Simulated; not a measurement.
# H4C65 slab: levels of theory, part 3 of 3

The task, for H4C65 slab: compare levels of theory; the runs are relaxing the atoms and phonons.

DFT PBE+D3(BJ), scalar-relativistic, plane waves, PAW, and further levels as typed in the inputs. The steps go on from the part before.

### 5 Relaxing the atoms: PBE+D4

Against the reference cell of the series, 1 atom is moved.

Contents of input.yaml:

```yaml
crystal:
  lattice:
    - [9.84, 0.0, 0.0]
    - [-4.92, 8.5216899732, 0.0]
    - [0.0, 0.0, 21.35]
  atoms:
    - { symbol: C, position: [0.0, 0.0, 0.5784543326] }
    - { symbol: C, position: [0.0833333333, 0.1666666667, 0.5784543326] }
    - { symbol: C, position: [0.0, 0.0, 0.4215456674] }
    - { symbol: C, position: [0.1666666667, 0.0833333333, 0.4215456674] }
    - { symbol: C, position: [0.0, 0.25, 0.5784543326] }
    - { symbol: C, position: [0.0833333333, 0.4166666667, 0.5784543326] }
    - { symbol: C, position: [0.0, 0.25, 0.4215456674] }
    - { symbol: C, position: [0.1666666667, 0.3333333333, 0.4215456674] }
    - { symbol: C, position: [0.0, 0.5, 0.5784543326] }
    - { symbol: C, position: [0.0833333333, 0.6666666667, 0.5784543326] }
    - { symbol: C, position: [0.0, 0.5, 0.4215456674] }
    - { symbol: C, position: [0.1666666667, 0.5833333333, 0.4215456674] }
    - { symbol: C, position: [0.0, 0.75, 0.5784543326] }
    - { symbol: C, position: [0.0833333333, 0.9166666667, 0.5784543326] }
    - { symbol: C, position: [0.0, 0.75, 0.4215456674] }
    - { symbol: C, position: [0.1666666667, 0.8333333333, 0.4215456674] }
    - { symbol: C, position: [0.25, 0.0, 0.5784543326] }
    - { symbol: C, position: [0.3333333333, 0.1666666667, 0.5784543326] }
    - { symbol: C, position: [0.25, 0.0, 0.4215456674] }
    - { symbol: C, position: [0.4166666667, 0.0833333333, 0.4215456674] }
    - { symbol: C, position: [0.25, 0.25, 0.5784543326] }
    - { symbol: C, position: [0.3333333333, 0.4166666667, 0.5784543326] }
    - { symbol: C, position: [0.25, 0.25, 0.4215456674] }
    - { symbol: C, position: [0.4166666667, 0.3333333333, 0.4215456674] }
    - { symbol: C, position: [0.25, 0.5, 0.5784543326] }
    - { symbol: C, position: [0.3333333333, 0.6666666667, 0.5784543326] }
    - { symbol: C, position: [0.25, 0.5, 0.4215456674] }
    - { symbol: C, position: [0.4166666667, 0.5833333333, 0.4215456674] }
    - { symbol: C, position: [0.25, 0.75, 0.5784543326] }
    - { symbol: C, position: [0.3333333333, 0.9166666667, 0.5784543326] }
    - { symbol: C, position: [0.25, 0.75, 0.4215456674] }
    - { symbol: C, position: [0.4166666667, 0.8333333333, 0.4215456674] }
    - { symbol: C, position: [0.5, 0.0, 0.5784543326] }
    - { symbol: C, position: [0.5833333333, 0.1666666667, 0.5784543326] }
    - { symbol: C, position: [0.5, 0.0, 0.4215456674] }
    - { symbol: C, position: [0.6666666667, 0.0833333333, 0.4215456674] }
    - { symbol: C, position: [0.5, 0.25, 0.5784543326] }
    - { symbol: C, position: [0.5833333333, 0.4166666667, 0.5784543326] }
    - { symbol: C, position: [0.5, 0.25, 0.4215456674] }
    - { symbol: C, position: [0.6666666667, 0.3333333333, 0.4215456674] }
    - { symbol: C, position: [0.5, 0.5, 0.5784543326] }
    - { symbol: C, position: [0.5833333333, 0.6666666667, 0.5784543326] }
    - { symbol: C, position: [0.5, 0.5, 0.4215456674] }
    - { symbol: C, position: [0.6666666667, 0.5833333333, 0.4215456674] }
    - { symbol: C, position: [0.5, 0.75, 0.5784543326] }
    - { symbol: C, position: [0.5833333333, 0.9166666667, 0.5784543326] }
    - { symbol: C, position: [0.5, 0.75, 0.4215456674] }
    - { symbol: C, position: [0.6666666667, 0.8333333333, 0.4215456674] }
    - { symbol: C, position: [0.75, 0.0, 0.5784543326] }
    - { symbol: C, position: [0.8333333333, 0.1666666667, 0.5784543326] }
    - { symbol: C, position: [0.75, 0.0, 0.4215456674] }
    - { symbol: C, position: [0.9166666667, 0.0833333333, 0.4215456674] }
    - { symbol: C, position: [0.75, 0.25, 0.5784543326] }
    - { symbol: C, position: [0.8333333333, 0.4166666667, 0.5784543326] }
    - { symbol: C, position: [0.75, 0.25, 0.4215456674] }
    - { symbol: C, position: [0.9166666667, 0.3333333333, 0.4215456674] }
    - { symbol: C, position: [0.75, 0.5, 0.5784543326] }
    - { symbol: C, position: [0.8333333333, 0.6666666667, 0.5784543326] }
    - { symbol: C, position: [0.75, 0.5, 0.4215456674] }
    - { symbol: C, position: [0.9166666667, 0.5833333333, 0.4215456674] }
    - { symbol: C, position: [0.75, 0.75, 0.5784543326] }
    - { symbol: C, position: [0.8333333333, 0.9166666667, 0.5784543326] }
    - { symbol: C, position: [0.75, 0.75, 0.4215456674] }
    - { symbol: C, position: [0.9166666667, 0.8333333333, 0.4215456674] }
    - { symbol: C, position: [0.1764418721, 0.0927211426, 0.7414519906] }
    - { symbol: H, position: [0.1666666667, 0.0833333333, 0.7913348946] }
    - { symbol: H, position: [0.2715819106, 0.0833333333, 0.7229508197] }
    - { symbol: H, position: [0.1666660733, 0.1882482806, 0.7229508197] }
    - { symbol: H, position: [0.0617520161, -0.0215825039, 0.7229508197] }
scf:
  occupations: { method: gaussian, width: 0.05 }
output:
  forces: true
hamiltonian:
  xc: pbe
  dispersion: d4
kpoints:
  mp_grid: { grid: [3, 3, 1] }
efield:
  axis: 3
  dipole_correction: true
relax:
  f_tol: 0.004
  max_steps: 50
  constraints:
    - { sites: [0, 1, 2, 3, 4, 5, 6, 7, 8, 9, 10, 11, 12, 13, 14, 15, 16, 17, 18, 19, 20, 21, 22, 23, 24, 25, 26, 27, 28, 29, 30, 31, 32, 33, 34, 35, 36, 37, 38, 39, 40, 41, 42, 43, 44, 45, 46, 47, 48, 49, 50, 51, 52, 53, 54, 55, 56, 57, 58, 59, 60, 61, 62, 63] }
```

The run is started by

```sh
$ dft run input.yaml --threads 8 --pin off --max-ram 12288MiB --backend cpu --events-out ev --progress --plain --runs-dir out
```

Output, cut to the lines that bear on the results:

```text
Warning: RAYON_NUM_THREADS=8 ignored (pool sized by the plan → 8); use --threads N
[...]
Pseudopotentials: kind: paw
Pseudopotential: C, paw, valence charge 4, recommended cutoff 420 eV (normal), C.paw
Pseudopotential: H, paw, valence charge 1, recommended cutoff 420 eV (normal), H.paw
Functional definition: PBE
[...]
Crystal: 69 atoms, lattice volume = 1790.271 Å³
[...]
    - { symbol: C, position: [0.9166666667000001, 0.8333333333, 0.42154566739999993] }
    - { symbol: C, position: [0.1686889117301234, 0.08529174989623685, 0.7402311944053008] }
    - { symbol: H, position: [0.16920134598509984, 0.08578449920588493, 0.791530439742865] }
    - { symbol: H, position: [0.27336759646710723, 0.08505635197893935, 0.7229450311118983] }
    - { symbol: H, position: [0.1685638736755066, 0.19004127143919225, 0.7229639275032016] }
    - { symbol: H, position: [0.06361505403111938, -0.019725421599658333, 0.7232672198082628] }
```

Wall time 82 s (8 threads of Arm Neoverse V1, shared host); peak memory 7 GiB.

Step by step:

| step | E - E(step 1) (eV/cell) | largest force component (eV/Å) |
| --- | --- | --- |
| 1 | 0.0000 | 3.1050 |
| 2 | -0.1796 | 1.2877 |
| 3 | -0.2086 | 0.0194 |
| 4 | -0.2086 | 0.0151 |
| 5 | -0.2086 | 0.0024 |

Step 1 is the start.

### 6 Summary of results

This closing draws on all 3 parts.

```
step       level  energy (eV)  gap on the mesh (eV)     time
   2  PBE+D3(BJ)   -16383.298                  0.00  2.2 min
   3         PBE   -16375.455                   n/a  2.3 min
   4         LDA   -15856.184                   n/a  7.4 min
   5      PBE+D4   -16384.651                   n/a     82 s
```

Totals of different systems or levels have different zeros; only balanced differences at one level mean anything.

The rows set the runs side by side; convergence of the settings was not tested in this session.
